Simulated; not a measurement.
# NaCaPtC6N6: a trial structure relaxed, part 3 of 4

Where does this trial cell of NaCaPtC6N6 go when cell and atoms are let free?

DFT PBE, scalar-relativistic, plane waves, PAW. The steps go on from the part before.

### Step 5. Full relaxation

The end of the coarse run is made exact in the group found at a tolerance of 0.06 Å and reduced to its primitive cell.

Contents of input.yaml:

```yaml
crystal:
  lattice:
    - [0.0, 5.8009466057, 5.8009466057]
    - [5.8009466057, 0.0, 5.8009466057]
    - [5.8009466057, 5.8009466057, 0.0]
  atoms:
    - { symbol: Na, position: [0.25, 0.25, 0.25] }
    - { symbol: Ca, position: [0.0, 0.0, 0.0] }
    - { symbol: Pt, position: [0.5, 0.5, 0.5], spin: 0.6 }
    - { symbol: C, position: [0.7799911773, 0.2200088227, 0.2200088227] }
    - { symbol: C, position: [0.7799911773, 0.2200088227, 0.7799911773] }
    - { symbol: C, position: [0.7799911773, 0.7799911773, 0.2200088227] }
    - { symbol: C, position: [0.2200088227, 0.7799911773, 0.7799911773] }
    - { symbol: C, position: [0.2200088227, 0.7799911773, 0.2200088227] }
    - { symbol: C, position: [0.2200088227, 0.2200088227, 0.7799911773] }
    - { symbol: "N", position: [0.6792205729, 0.3207794271, 0.3207794271] }
    - { symbol: "N", position: [0.6792205729, 0.3207794271, 0.6792205729] }
    - { symbol: "N", position: [0.6792205729, 0.6792205729, 0.3207794271] }
    - { symbol: "N", position: [0.3207794271, 0.6792205729, 0.6792205729] }
    - { symbol: "N", position: [0.3207794271, 0.6792205729, 0.3207794271] }
    - { symbol: "N", position: [0.3207794271, 0.3207794271, 0.6792205729] }
basis:
  ecutwfc: 420
kpoints:
  mp_grid: { grid: [6, 6, 6] }
hamiltonian:
  xc: pbe
scf:
  occupations: { method: gaussian, width: 0.1 }
output:
  forces: true
  stress: true
  eigenvalues: true
  populations: true
magnetization:
  spin_polarized: true
relax:
  adjacent_minimum: "off"
  f_tol: 0.01
  max_steps: 80
  cell: { stress_tol: 0.05 }
```

Launch:

```bash
dft run input.yaml --threads 1 --pin off --max-ram 2560MiB --backend cpu --events-out ev --progress --plain --runs-dir out
```

The log of the run:

```text
Warning: RAYON_NUM_THREADS=1 ignored (pool sized by the plan → 1); use --threads N
Engine: dft, x86_64-unknown-linux-gnu
Pseudopotentials: kind: paw
Pseudopotential: Na, paw, valence charge 9, recommended cutoff 420 eV (normal), Na.paw
Pseudopotential: Ca, paw, valence charge 10, recommended cutoff 420 eV (normal), Ca.paw
Pseudopotential: Pt, paw, valence charge 18, recommended cutoff 420 eV (normal), Pt.paw
Pseudopotential: C, paw, valence charge 4, recommended cutoff 420 eV (normal), C.paw
Pseudopotential: N, paw, valence charge 5, recommended cutoff 420 eV (normal), N.paw
Functional definition: PBE
  parameter kappa = 0.804
  parameter beta = 0.06672455060314922
  exchange = pbe_x(kappa = kappa, mu = beta*pi^2/3)
  correlation = pbe_c(beta = beta)
Crystal: 15 atoms, lattice volume = 390.415 Å³
Basis set: ecut = 420 eV, 7631 PW (Γ), exchange–correlation on 120×120×120 points (8 copies of the dense FFT grid, shifted against one another)
Bands: 61, of which v1, the nominal top of the filled ones, is band 46 counted from 1 (45 counted from 0)
Symmetry: 24 space group operations
Space group: F-43m (ITA 216), of the structure as read, at distance tolerance 7.3e-5 Å
Magnetic group: BNS 216.74 (UNI 1576), of the structure as read, at distance tolerance 7.3e-5 Å
k-points: 16 of 216 (time reversal used)
Non-local potential: Na, projectors of the file, l = 0: 3, l = 1: 2, l = 2: 1
Non-local potential: Ca, projectors of the file, l = 0: 3, l = 1: 2, l = 2: 2
Non-local potential: Pt, projectors of the file, l = 0: 3, l = 1: 2, l = 2: 2, l = 3: 1
Non-local potential: C, projectors of the file, l = 0: 2, l = 1: 2, l = 2: 1
Non-local potential: N, projectors of the file, l = 0: 2, l = 1: 2, l = 2: 1
PAW form: soft (Blöchl's): semilocal exchange-correlation on the pseudo side does not see the compensation charge
PAW one-centre angular grid: Na, 110 points (default); XC on 64 Gauss nodes
PAW one-centre angular grid: Ca, 110 points (default); XC on 64 Gauss nodes
PAW one-centre angular grid: Pt, 590 points (default); XC on 64 Gauss nodes
PAW one-centre angular grid: C, 110 points (default); XC on 64 Gauss nodes
PAW one-centre angular grid: N, 110 points (default); XC on 64 Gauss nodes
Initial density: superposition of atomic densities (chi_scale 0.1, normalization cell, long waves kept (reshape's long-wave potential 0.37 eV rms))
Starting moments: Σ|m| = 0.6 μB on 1 of 15 sites
Initial wavefunctions: pseudopotential atomic-orbital guess
Functional: x = pbe(κ = 0.804, μ = 0.2195149727645171), c = pbe(β = 0.06672455060314922)
SCF iter   1: F=—  HF=-19635.312460 eV  |F-HF|=—  |Δ(HF+E_count)|=         —  Δρ=6.74e-2 (↑6.74e-2 ↓6.20e-2)  dr2=1.70e2  dr2_m=5.64e-2  M=0.110 μB ∫|m|=0.370 μB  β_m=0.30  ethr=3.10e-3  ⟨swp⟩=11.9  Hψ=11788  notcnv=0  defer=7
Mixer restart at iter 1: flushing history
preconditioner: auto → Resta (q_TF=auto, 2.140 Å⁻¹)  ε∞=4.1  [insulator: Δε(μ)=1.203 eV  Ē_g=7.940 eV  σ=0.100 eV  W_gap=0.56  n_scr=58 (ndim 8)  ℏωp=13.9 eV  f_vac=0.237  D(μ)=19.50/eV (n_scr^D=168)  ε∞_Penn≈4.1]
spin=Collinear: Resta preconditioning applied to the charge; magnetization (m = ρ↑ − ρ↓) channel mixes plain (no charge-response kernel on spin).
SCF iter   2: F=—  HF=-19634.045924 eV  |F-HF|=—  |Δ(HF+E_count)|=    1.27e0  Δρ=2.84e-2 (↑2.84e-2 ↓2.78e-2)  dr2=1.03e1  dr2_m=1.47e-1  M=0.941 μB ∫|m|=0.943 μB  β_m=0.32  ethr=3.10e-3  ⟨swp⟩=3.6  Hψ=5697  notcnv=1  defer=189
preconditioner: auto → none  [metal: Δε(μ)=0.005 eV  Ē_g=8.473 eV  σ=0.100 eV  W_gap=0.03  n_scr=58 (ndim 8)  ℏωp=13.9 eV  f_vac=0.259  D(μ)=12.02/eV (n_scr^D=64)]
SCF iter   3: F=—  HF=-19631.000230 eV  |F-HF|=—  |Δ(HF+E_count)|=    3.05e0  Δρ=1.53e-2 (↑1.43e-2 ↓1.53e-2)  dr2=2.92e0  dr2_m=8.09e-2  M=0.999 μB ∫|m|=1.016 μB  β_m=0.43  ethr=3.10e-3  ⟨swp⟩=3.0  Hψ=3717  notcnv=0  defer=320
SCF iter   4: F=—  HF=-19630.352761 eV  |F-HF|=—  |Δ(HF+E_count)|=   6.47e-1  Δρ=5.70e-3 (↑5.70e-3 ↓5.64e-3)  dr2=4.44e-1  dr2_m=9.73e-3  M=1.000 μB ∫|m|=1.070 μB  β_m=0.39  ethr=3.10e-3  ⟨swp⟩=3.6  Hψ=3735  notcnv=0  defer=213
SCF iter   5: F=—  HF=-19630.285383 eV  |F-HF|=—  |Δ(HF+E_count)|=   6.74e-2  Δρ=2.94e-3 (↑2.23e-3 ↓2.94e-3)  dr2=4.45e-2  dr2_m=4.12e-3  M=1.000 μB ∫|m|=1.078 μB  β_m=0.45  ethr=4.88e-4  ⟨swp⟩=2.0  Hψ=3323  notcnv=0  defer=213
SCF iter   6: F=—  HF=-19630.315157 eV  |F-HF|=—  |Δ(HF+E_count)|=         —  Δρ=8.73e-4 (↑8.73e-4 ↓8.43e-4)  dr2=9.98e-3  dr2_m=7.65e-4  M=1.000 μB ∫|m|=1.103 μB  β_m=0.45  ethr=4.90e-5  ⟨swp⟩=2.0  Hψ=2932  notcnv=0  defer=215
Mixer restart at iter 6: flushing history
SCF iter   7: F=—  HF=-19630.321215 eV  |F-HF|=—  |Δ(HF+E_count)|=   6.06e-3  Δρ=6.30e-4 (↑3.28e-4 ↓6.30e-4)  dr2=3.58e-3  dr2_m=3.07e-4  M=1.000 μB ∫|m|=1.113 μB  β_m=0.43  ethr=1.10e-5  ⟨swp⟩=2.0  Hψ=3520  notcnv=0  defer=215
SCF iter   8: F=—  HF=-19630.321219 eV  |F-HF|=—  |Δ(HF+E_count)|=   3.88e-6  Δρ=4.56e-4 (↑4.56e-4 ↓2.49e-4)  dr2=2.46e-3  dr2_m=1.61e-4  M=1.000 μB ∫|m|=1.118 μB  β_m=0.37  ethr=3.94e-6  ⟨swp⟩=2.0  Hψ=2968  notcnv=0  defer=216
SCF iter   9: F=—  HF=-19630.321600 eV  |F-HF|=—  |Δ(HF+E_count)|=   3.81e-4  Δρ=2.08e-4 (↑1.92e-4 ↓2.08e-4)  dr2=2.96e-4  dr2_m=7.86e-5  M=1.000 μB ∫|m|=1.122 μB  β_m=0.39  ethr=2.70e-6  ⟨swp⟩=2.2  Hψ=2803  notcnv=0  defer=216
SCF iter  10: F=—  HF=-19630.322047 eV  |F-HF|=—  |Δ(HF+E_count)|=   4.48e-4  Δρ=9.60e-5 (↑9.60e-5 ↓6.64e-5)  dr2=1.46e-5  dr2_m=2.11e-5  M=1.000 μB ∫|m|=1.129 μB  β_m=0.49  ethr=3.25e-7  ⟨swp⟩=2.3  Hψ=3077  notcnv=0  defer=216
SCF iter  11: F=—  HF=-19630.322067 eV  |F-HF|=—  |Δ(HF+E_count)|=   1.97e-5  Δρ=3.69e-5 (↑3.69e-5 ↓3.68e-5)  dr2=4.25e-7  dr2_m=4.53e-6  M=1.000 μB ∫|m|=1.134 μB  β_m=0.75  ethr=1.61e-8  ⟨swp⟩=2.0  Hψ=3321  notcnv=0  defer=216
SCF iter  12: F=—  HF=-19630.322072 eV  |F-HF|=—  |Δ(HF+E_count)|=   4.99e-6  Δρ=9.81e-6 (↑9.48e-6 ↓9.81e-6)  dr2=6.72e-7  dr2_m=2.24e-7  M=1.000 μB ∫|m|=1.138 μB  β_m=0.70  ethr=4.67e-10  ⟨swp⟩=3.2  Hψ=4331  notcnv=0  defer=216
SCF iter  13: F=—  HF=-19630.322072 eV  |F-HF|=—  |Δ(HF+E_count)|=   1.98e-7  Δρ=3.00e-6 (↑2.57e-6 ↓3.00e-6)  dr2=6.51e-8  dr2_m=1.64e-8  M=1.000 μB ∫|m|=1.139 μB  β_m=0.85  ethr=4.67e-10  ⟨swp⟩=2.0  Hψ=3038  notcnv=0  defer=216
SCF iter  14: F=—  HF=-19630.322072 eV  |F-HF|=—  |Δ(HF+E_count)|=   5.73e-8  Δρ=3.89e-7 (↑3.89e-7 ↓3.85e-7)  dr2=8.89e-10  dr2_m=3.67e-10  M=1.000 μB ∫|m|=1.139 μB  β_m=0.90  ethr=7.16e-11  ⟨swp⟩=2.0  Hψ=3125  notcnv=0  defer=216
SCF iter  15: F=-19630.322072 eV  HF=-19630.322072 eV  |F-HF|=2.18e-11  |Δ(HF+E_count)|=  1.89e-10  Δρ=9.74e-8 (↑9.74e-8 ↓7.90e-8)  dr2=4.77e-11  dr2_m=1.79e-11  M=1.000 μB ∫|m|=1.139 μB  ethr=1.00e-12  ⟨swp⟩=10.8  Hψ=10443  notcnv=0
SCF 1 converged in 15 iterations: F = -19630.322072 eV  dr2 = 4.77e-11
relax step   1: F+E_penalty+E_count = -19630.32207234 eV  Δ(F+E_penalty+E_count) = +0.000e0 eV  max|allowed force component| = 2.772e-2 eV/Å  Δτ_max = 0.0000 Å  P = +0.392 GPa  Ω = 390.415 Å³  (15 SCF iters, dr2 threshold 1.00e-7 eV, accepted)
[... 17 lines left out ...]
relax step   2: F+E_penalty+E_count = -19630.31674158 eV  Δ(F+E_penalty+E_count) = +5.331e-3 eV  max|allowed force component| = 7.023e-2 eV/Å  Δτ_max = 0.0148 Å  P = -0.041 GPa  Ω = 396.947 Å³  energy of the carried Pulay correction = -9.081e-3 eV  (9 SCF iters, dr2 threshold 3.85e-7 eV, accepted)
[... 13 lines left out ...]
relax step   3: F+E_penalty+E_count = -19630.32093030 eV  Δ(F+E_penalty+E_count) = -4.189e-3 eV  max|allowed force component| = 1.239e-2 eV/Å  Δτ_max = 0.0075 Å  P = -0.020 GPa  Ω = 395.220 Å³  energy of the carried Pulay correction = -6.696e-3 eV  (7 SCF iters, dr2 threshold 3.08e-7 eV, accepted)
[... 11 lines left out ...]
relax step   4: F+E_penalty+E_count = -19630.32115205 eV  Δ(F+E_penalty+E_count) = -2.218e-4 eV  max|allowed force component| = 1.279e-3 eV/Å  Δτ_max = 0.0005 Å  P = -0.001 GPa  Ω = 395.080 Å³  energy of the carried Pulay correction = -6.502e-3 eV  (7 SCF iters, dr2 threshold 9.59e-9 eV, accepted)
[... 13 lines left out ...]
relax step   5: F+E_penalty+E_count = -19630.32809086 eV  Δ(F+E_penalty+E_count) = -6.939e-3 eV  max|allowed force component| = 7.853e-4 eV/Å  Δτ_max = 0.0000 Å  P = +0.025 GPa  Ω = 395.080 Å³  stress off target by 2.48e-2 GPa  SCF on the basis re-selected at this cell (its energy is not comparable with the rows above)  (9 SCF iters)
basis re-selected at this cell: Δ(F+E_penalty+E_count) = -6.939e-3 eV, ΔP = +0.026 GPa vs the last step (what re-selecting the basis moved, of the pressure what is left beyond the Pulay correction that the steps carried, after the strain that the cell walked since its last selection, with what the two solves' SCF thresholds leave and, on support functions, any second-order correction that the steps lacked; it is no measure of the basis error at this ecutwfc). This SCF's stress stands 2.48e-2 GPa from its target on what of the cell is left free (relax.cell.stress_tol is 5.00e-2 GPa) and its largest allowed force component is 7.85e-4 eV/Å (relax.f_tol is 1.00e-2 eV/Å): within both
SCF converged after 9 iterations
Magnetization: 1.0000 μB (46.0000 up, 45.0000 down)
Absolute magnetization: 1.1408 μB (∫|ρ↑−ρ↓|, with the PAW one-centre terms)
Spin contamination: 0.0028 ħ² per cell (⟨S²⟩ above its minimum at these occupations)
Per-site moments (μB) at R_I (Å): [(-6.32910457855563e-5, 1.7045780178413272), (0.003777106520730862, 1.0602588539005855), (0.5479433007761544, 0.8595335241796137), (0.0025802674345399537, 0.4825914746752355), (0.0025802674345400574, 0.48259147467523517), (0.0025802674345399997, 0.4825914746752355), (0.002580267434540028, 0.48259147467523517), (0.0025802674345399754, 0.4825914746752355), (0.0025802674345399906, 0.48259147467523533), (0.03179944083577842, 0.4825914746752355), (0.031799440835778375, 0.48259147467523517), (0.03179944083577844, 0.4825914746752355), (0.031799440835778396, 0.48259147467523517), (0.03179944083577835, 0.4825914746752355), (0.031799440835778355, 0.48259147467523533)]
Free energy (F): -19630.328091 eV
Harris-Foulkes:  -19630.328091 eV  (|F-HF|=6.55e-11)
Internal energy: -19630.273852 eV  (E = F + TS)
E sigma→0 (E₀):  -19630.300972 eV
Entropy (-TS):   -0.054239 eV (-3.616 meV/atom)
Fermi energy:    1.655053 eV
--- Per-component energies (eV) ---
  E_band       = -1414.209147
  E_kinetic    = 2306.568078
  E_local      = -11797.696046  (includes V_loc(G=0)·N_el)
  E_nonlocal   = 832.120471
  E_hartree    = 4548.386382
  E_xc         = -1064.163377
  E_vxc        = -1307.295006  (∫ρ·V_xc dr)
  E_paw        = -11932.945839  (= ΣΔE_a)
  E_vpaw       = -544.679513  (= ΣTr[D̂ρ^β])
  E_aug_tail   = 0.000835  (compensation charges beyond the density's cutoff)
  E_ewald      = -2522.544356
  E_smearing   = -0.054239  (= −TS)
  E_closure    = 0.000000  (closes the sum)
  Σ components = -19630.328091   (vs F -19630.328091, Δ=0.00e0)
--- Forces (eV/Å), atoms counted from 1 ---
  atom   1  Na    -0.00000000     0.00000000     0.00000000
  atom   2  Ca     0.00000000    -0.00000000    -0.00000000
  atom   3  Pt    -0.00000000     0.00000000     0.00000000
  atom   4  C     -0.00015524     0.00000000     0.00000000
  atom   5  C     -0.00000000     0.00015524    -0.00000000
  atom   6  C     -0.00000000     0.00000000     0.00015524
  atom   7  C      0.00015524    -0.00000000    -0.00000000
  atom   8  C      0.00000000    -0.00015524    -0.00000000
  atom   9  C      0.00000000    -0.00000000    -0.00015524
  atom  10  N      0.00078532     0.00000000     0.00000000
  atom  11  N      0.00000000    -0.00078532    -0.00000000
  atom  12  N      0.00000000    -0.00000000    -0.00078532
  atom  13  N     -0.00078532    -0.00000000    -0.00000000
  atom  14  N      0.00000000     0.00078532    -0.00000000
  atom  15  N     -0.00000000    -0.00000000     0.00078532
  max |Σ_I F_I| component: 7.30e-18 eV/Å
--- Stress (GPa, compression-positive) ---
        0.024842      -0.000000       0.000000
       -0.000000       0.024842      -0.000000
        0.000000      -0.000000       0.024842
  P = ⅓ Tr σ = 0.0248 GPa (0.248 kbar)
--- Band table (eV; the first three rows and the last of 32) ---
  k-point 0 ↑: bands = ["-99.5118", "-53.9057", "-53.7343", "-53.7343", "-53.7343", "-38.9191", "-25.8012", "-25.8012", "-25.8012", "-19.9628", "-19.9628", "-19.9628", "-17.5837", "-17.3501", "-17.3501", "-17.3405", "-17.3405", "-17.3405", "-9.0670", "-8.4749", "-8.4749", "-6.7576", "-6.7576", "-6.7576", "-5.1047", "-5.1047", "-5.1047", "-3.9978", "-3.4970", "-3.4970", "-3.4970", "-3.3697", "-3.3697", "-3.3697", "-3.0669", "-3.0669", "-2.9821", "-2.9821", "-2.9821", "-2.5876", "-2.5876", "-2.5876", "-2.0984", "-2.0984", "-2.0984", "1.6541", "1.6541", "2.4438", "3.4962", "3.4962", "3.4962", "4.3051", "4.3051", "4.3051", "5.1063", "5.1063", "5.1063", "5.8105", "6.0743", "6.0743", "6.0743"]
[... 3 lines left out ...]
--- Relaxed structure (4 steps of the walk, 4 accepted, 1 SCFs on fresh bases) ---
  F+E_penalty+E_count = -19630.32809086 eV   max|allowed force component| = 7.853e-4 eV/Å   (the final SCF, on the basis selected at the relaxed cell)
  cell:  # Å, volume = 395.0803 Å³
    - [1.5226404707676275e-35, 5.8239608551646915, 5.8239608551646915]
    - [5.8239608551646915, -3.1278816990997735e-34, 5.8239608551646915]
    - [5.8239608551646915, 5.8239608551646915, -6.050754289063513e-34]
  atoms:
    - { symbol: Na, position: [0.24999999999999997, 0.24999999999999997, 0.24999999999999997] }
    - { symbol: Ca, position: [5.17092504798395e-20, 2.6789129766665038e-20, -4.7971232372863295e-20] }
    - { symbol: Pt, position: [0.49999999999999994, 0.49999999999999994, 0.49999999999999994] }
    - { symbol: C, position: [0.7793319221895967, 0.22066807781040326, 0.22066807781040326] }
    - { symbol: C, position: [0.7793319221895966, 0.22066807781040332, 0.7793319221895965] }
    - { symbol: C, position: [0.7793319221895966, 0.7793319221895966, 0.22066807781040332] }
    - { symbol: C, position: [0.22066807781040332, 0.7793319221895966, 0.7793319221895965] }
    - { symbol: C, position: [0.22066807781040326, 0.7793319221895967, 0.22066807781040326] }
    - { symbol: C, position: [0.22066807781040326, 0.22066807781040326, 0.7793319221895967] }
    - { symbol: N, position: [0.678891795995416, 0.32110820400458384, 0.3211082040045839] }
    - { symbol: N, position: [0.678891795995416, 0.32110820400458384, 0.6788917959954159] }
    - { symbol: N, position: [0.678891795995416, 0.678891795995416, 0.32110820400458384] }
    - { symbol: N, position: [0.32110820400458384, 0.678891795995416, 0.6788917959954159] }
    - { symbol: N, position: [0.32110820400458384, 0.678891795995416, 0.3211082040045839] }
    - { symbol: N, position: [0.32110820400458384, 0.32110820400458384, 0.678891795995416] }
--- Löwdin populations: 15 sites ---
  site symbol       q [e]    m [muB]
     0     Na      8.0906    -0.0003
     1     Ca      8.4388     0.0063
     2     Pt     16.7722     0.5359
     3      C      4.2292    -0.0102
     4      C      4.2292    -0.0102
     5      C      4.2292    -0.0102
     6      C      4.2292    -0.0102
     7      C      4.2292    -0.0102
     8      C      4.2292    -0.0102
     9      N      5.2425     0.0793
    10      N      5.2425     0.0793
    11      N      5.2425     0.0793
    12      N      5.2425     0.0793
    13      N      5.2425     0.0793
    14      N      5.2425     0.0793
  spilling = 0.009539 (of n_electrons = 91.000000)
```

Wall time 2.1 min (1 thread of AMD EPYC 9R45 (Zen 5), shared host); peak memory 1 GiB.

Step by step:

| step | energy from step 1 (eV/cell) | largest force component (eV/Å) | pressure (GPa) | volume (Å³) |
| --- | --- | --- | --- | --- |
| 1 | 0.0000 | 0.0277 | 0.39 | 390.42 |
| 2 | 0.0053 | 0.0702 | -0.04 | 396.95 |
| 3 | 0.0011 | 0.0124 | -0.02 | 395.22 |
| 4 | 0.0009 | 0.0013 | 0.00 | 395.08 |
| 5 | -0.0060 | 0.0008 | 0.02 | 395.08 |

Step 1 is the start. Step 5 repeats the geometry before it on a plane-wave basis chosen anew for that cell, so its energy need not be comparable with the rows above. The walk judges its steps with a correction for the finite basis (Pulay term) that this column leaves out, so accepted steps can climb here and lower ones be refused.

|  | before | after | change |
| --- | --- | --- | --- |
| a (Å) | 8.204 | 8.236 | +0.4 % |
| b (Å) | 8.204 | 8.236 | +0.4 % |
| c (Å) | 8.204 | 8.236 | +0.4 % |
| volume (Å³/atom) | 26.03 | 26.34 | +1.2 % |
| shortest distance (Å) | 1.169 | 1.170 | +0.1 % |
| space group (0.01 Å) | F-43m | F-43m | same |

Forces and stress were held to the start's 24 operations: a distortion of lower symmetry was not tested.

Per atom:

| atom | moment in the atom's sphere (μB) | Löwdin electrons |
| --- | --- | --- |
| Na1 | 0.00 | 8.09 |
| Ca2 | 0.00 | 8.44 |
| Pt3 | 0.55 | 16.77 |
| C4 | 0.00 | 4.23 |
| C5 | 0.00 | 4.23 |
| C6 | 0.00 | 4.23 |
| C7 | 0.00 | 4.23 |
| C8 | 0.00 | 4.23 |
| C9 | 0.00 | 4.23 |
| N10 | 0.03 | 5.24 |
| N11 | 0.03 | 5.24 |
| N12 | 0.03 | 5.24 |
| N13 | 0.03 | 5.24 |
| N14 | 0.03 | 5.24 |
| N15 | 0.03 | 5.24 |

The Löwdin counts miss 0.87 of the 91 electrons, which the atomic orbitals do not span, so they are no charges.

(Continued in part 4 of 4.)
